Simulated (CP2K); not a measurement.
# [BF4]− (SMILES F[B-](F)(F)F): GFN2-xTB

Aim: the energy change on altering one bond length of [BF4]− at GFN2-xTB, from 2 runs. 

The calculation is run with CP2K 2026.2.

3 further runs of the same task are left out: 3 that didn't finish. Runs told in other sessions of the task aren't counted.

## Step 1: Starting point

The species is [BF4]− (5 atoms), meant as a singlet with charge -1. As SMILES, `F[B-](F)(F)F`. The shape is that of a PBE0-D4/def2-TZVPD optimisation.

Bond lengths: F1–B2 1.406 Å, B2–F3 1.406 Å, B2–F4 1.405 Å, B2–F5 1.406 Å. Angles: F1–B2–F3 109.5°, F1–B2–F4 109.5°, F1–B2–F5 109.5°, F3–B2–F4 109.5°, F3–B2–F5 109.5°, F4–B2–F5 109.5°.

## Step 2: A single-point energy at GFN2-xTB

The input, molecule.pdb:

```
HETATM    1 F    MOL A   1      -0.057  -0.040   1.404  1.00  0.00           F
HETATM    2 B    MOL A   1       0.000   0.000   0.000  1.00  0.00           B
HETATM    3 F    MOL A   1       0.949  -0.931  -0.457  1.00  0.00           F
HETATM    4 F    MOL A   1      -1.262  -0.319  -0.530  1.00  0.00           F
HETATM    5 F    MOL A   1       0.371   1.290  -0.417  1.00  0.00           F
END
```

The input, job.inp:

```
&FORCE_EVAL
  METHOD QS
  &DFT
    CHARGE -1
    MULTIPLICITY 1
    &QS
      METHOD XTB
      EPS_DEFAULT 1.0E-10
      &XTB
        GFN_TYPE TBLITE
        &TBLITE
          METHOD GFN2
        &END TBLITE
        CHECK_ATOMIC_CHARGES F
      &END XTB
    &END QS
    # no periodic images
    &POISSON
      PERIODIC NONE
      POISSON_SOLVER ANALYTIC
    &END POISSON
    &SCF
      SCF_GUESS ATOMIC
      EPS_SCF 1.0E-06
      MAX_SCF 150
      ADDED_MOS 4
      &DIAGONALIZATION
        ALGORITHM STANDARD
      &END DIAGONALIZATION
      &MIXING
        METHOD DIRECT_P_MIXING
        ALPHA 0.4
      &END MIXING
    &END SCF
    # extra output
    &PRINT
      &MOMENTS
        PERIODIC F
        REFERENCE COM
        MAX_MOMENT 1
      &END MOMENTS
      &MO ON
        ENERGIES T
        OCCUPATION_NUMBERS T
        NDIGITS 6
        &EACH
          QS_SCF 0
        &END EACH
        ADD_LAST NUMERIC
      &END MO
      &HIRSHFELD OFF
      &END HIRSHFELD
    &END PRINT
  &END DFT
  # atoms, cell and kinds
  &SUBSYS
    &CELL
      ABC [angstrom] 14.2 14.2 13.9
      PERIODIC NONE
    &END CELL
    &TOPOLOGY
      COORD_FILE_NAME molecule.pdb
      COORD_FILE_FORMAT PDB
      CONN_FILE_FORMAT OFF
      &CENTER_COORDINATES
      &END CENTER_COORDINATES
    &END TOPOLOGY
  &END SUBSYS
&END FORCE_EVAL

&GLOBAL
  PROJECT_NAME job
  RUN_TYPE ENERGY
  PRINT_LEVEL MEDIUM
&END GLOBAL
```

The run is started by

```bash
$ OMP_NUM_THREADS=1 cp2k.psmp job.inp > job.out
```

What it wrote:

```text
CP2K| version string:                                       CP2K version 2026.2
[...]
 GLOBAL| Method name                                                        CP2K
[...]
 GLOBAL| Run type                                                         ENERGY
[...]
                             - Atoms:                                          5
[...]
                             - Spherical basis functions:                     20
[...]
 Number of electrons:                                                         32
[...]
  *** SCF run converged in    11 steps ***
[...]
  Fermi energy:                                                 0.45999475226518
[...]
 TB_DIPOLE| Moment [Debye]         -0.00186207       0.00032405      -0.00036880
 TB_DIPOLE| Derivative [a.u.]       0.00000000       0.00000000       0.00000000
[...]
 ENERGY| Total FORCE_EVAL ( QS ) energy [hartree]            -20.626413025784434
[...]
```

Wall time 0.76 s (1 thread of Intel Xeon 6975P-C (Granite Rapids), shared host); peak memory 0.26 GiB.

## Step 3: The distorted shape, same level

molecule.pdb: that of step 2 with these lines changed.

```diff
@@ -1,2 +1,2 @@
-HETATM    1 F    MOL A   1      -0.057  -0.040   1.404  1.00  0.00           F
+HETATM    1 F    MOL A   1      -0.086  -0.060   2.106  1.00  0.00           F
 HETATM    2 B    MOL A   1       0.000   0.000   0.000  1.00  0.00           B
```

The input, mol.inp:

```
&GLOBAL
  PROJECT mol
  RUN_TYPE ENERGY
  PRINT_LEVEL MEDIUM
&END GLOBAL
&FORCE_EVAL
  METHOD Quickstep
  &DFT
    CHARGE -1
    MULTIPLICITY 1
    &QS
      METHOD XTB
      EPS_DEFAULT 1.0E-10
      &XTB
        GFN_TYPE TBLITE
        &TBLITE
          METHOD GFN2
        &END TBLITE
        CHECK_ATOMIC_CHARGES F
      &END XTB
    &END QS
    # no periodic images
    &POISSON
      PERIODIC NONE
      POISSON_SOLVER ANALYTIC
    &END POISSON
    # SCF settings
    &SCF
      SCF_GUESS ATOMIC
      EPS_SCF 1.0E-06
      MAX_SCF 150
      ADDED_MOS 4
      &DIAGONALIZATION
        ALGORITHM STANDARD
      &END DIAGONALIZATION
      &MIXING
        METHOD DIRECT_P_MIXING
        ALPHA 0.4
      &END MIXING
    &END SCF
    &PRINT
      &MOMENTS
        PERIODIC F
        REFERENCE COM
        MAX_MOMENT 1
      &END MOMENTS
      &MO ON
        ENERGIES T
        OCCUPATION_NUMBERS T
        NDIGITS 6
        &EACH
          QS_SCF 0
        &END EACH
        ADD_LAST NUMERIC
      &END MO
      &HIRSHFELD OFF
      &END HIRSHFELD
    &END PRINT
  &END DFT
  &SUBSYS
    # box in angstrom
    &CELL
      ABC [angstrom] 14.2 14.2 14.6
      PERIODIC NONE
    &END CELL
    &TOPOLOGY
      COORD_FILE_NAME molecule.pdb
      COORD_FILE_FORMAT PDB
      CONN_FILE_FORMAT OFF
      &CENTER_COORDINATES
      &END CENTER_COORDINATES
    &END TOPOLOGY
  &END SUBSYS
&END FORCE_EVAL
```

The run is started by

```bash
$ OMP_NUM_THREADS=1 cp2k.psmp -i mol.inp -o mol.out
```

What it wrote:

```text
CP2K| version string:                                       CP2K version 2026.2
[...]
 GLOBAL| Method name                                                        CP2K
[...]
 GLOBAL| Run type                                                         ENERGY
[...]
                             - Atoms:                                          5
[...]
                             - Spherical basis functions:                     20
[...]
 Number of electrons:                                                         32
[...]
  *** SCF run converged in    17 steps ***
[...]
  Fermi energy:                                                -0.07355797278202
[...]
 TB_DIPOLE| Moment [Debye]          0.11886160       0.08417700      -2.94035294
 TB_DIPOLE| Derivative [a.u.]       0.00000000       0.00000000       0.00000000
[...]
 ENERGY| Total FORCE_EVAL ( QS ) energy [hartree]            -20.559808618592488
[...]
```

Wall time 0.76 s (1 thread of Intel Xeon 6975P-C (Granite Rapids), shared host); peak memory 0.26 GiB.

## Step 4: Results

Level: GFN2-xTB.

| quantity | value |
| --- | --- |
| first shape: total energy | -20.62641 Eh |
| first shape: HOMO energy | -7.38 eV |
| first shape: LUMO energy | 13.42 eV |
| first shape: HOMO–LUMO gap | 20.80 eV |
| first shape: dispersion energy | -4.44 kJ/mol |
| distorted shape: total energy | -20.55981 Eh |
| distorted shape: HOMO energy | -5.53 eV |
| distorted shape: LUMO energy | -1.12 eV |
| distorted shape: HOMO–LUMO gap | 4.41 eV |
| distorted shape: dispersion energy | -4.67 kJ/mol |
| energy change with the F1–B2 bond stretched from 1.406 to 2.109 Å | 1.812 eV |

In words: With the F1–B2 bond stretched from 1.406 to 2.109 Å the energy rises by 1.81 eV (175 kJ/mol). The first shape isn't relaxed at this level, so the change isn't measured from a minimum.
